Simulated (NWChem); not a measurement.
Isomers of C3H4F2, each optimised at B3LYP/6-31G* with NWChem, gas phase unless a solvent is named. Flexible species stand in one conformer each, which need not be the lowest. Pople sets run with spherical d functions. Relative energies count from the lowest isomer at each level and are electronic, without zero-point energy, on those geometries.

A: C(C(F)F)=C
B: F[C@H]1[C@H](F)C1
C: CC=C(F)F
D: FC1(CC1)F

| quantity | A | B | C | D |
|---|---|---|---|---|
| relative energy, PBE/def2-SVP (kcal/mol) | 4.5 | 17.1 | 0.0 | 8.3 |
| relative energy, PW6B95/def2-SVP (kcal/mol) | 2.5 | 15.6 | 0.0 | 7.0 |
| orbital gap (eV), B3LYP/6-31G* | 7.55 | 9.34 | 7.67 | 9.91 |
| highest harmonic frequency (cm⁻¹), B3LYP/6-31G* | 3266 | 3250 | 3221 | 3258 |
| SMD solvation free energy in water, B3LYP/6-31G* (kcal/mol) | 0.1 | -1.0 | 2.4 | -0.1 |
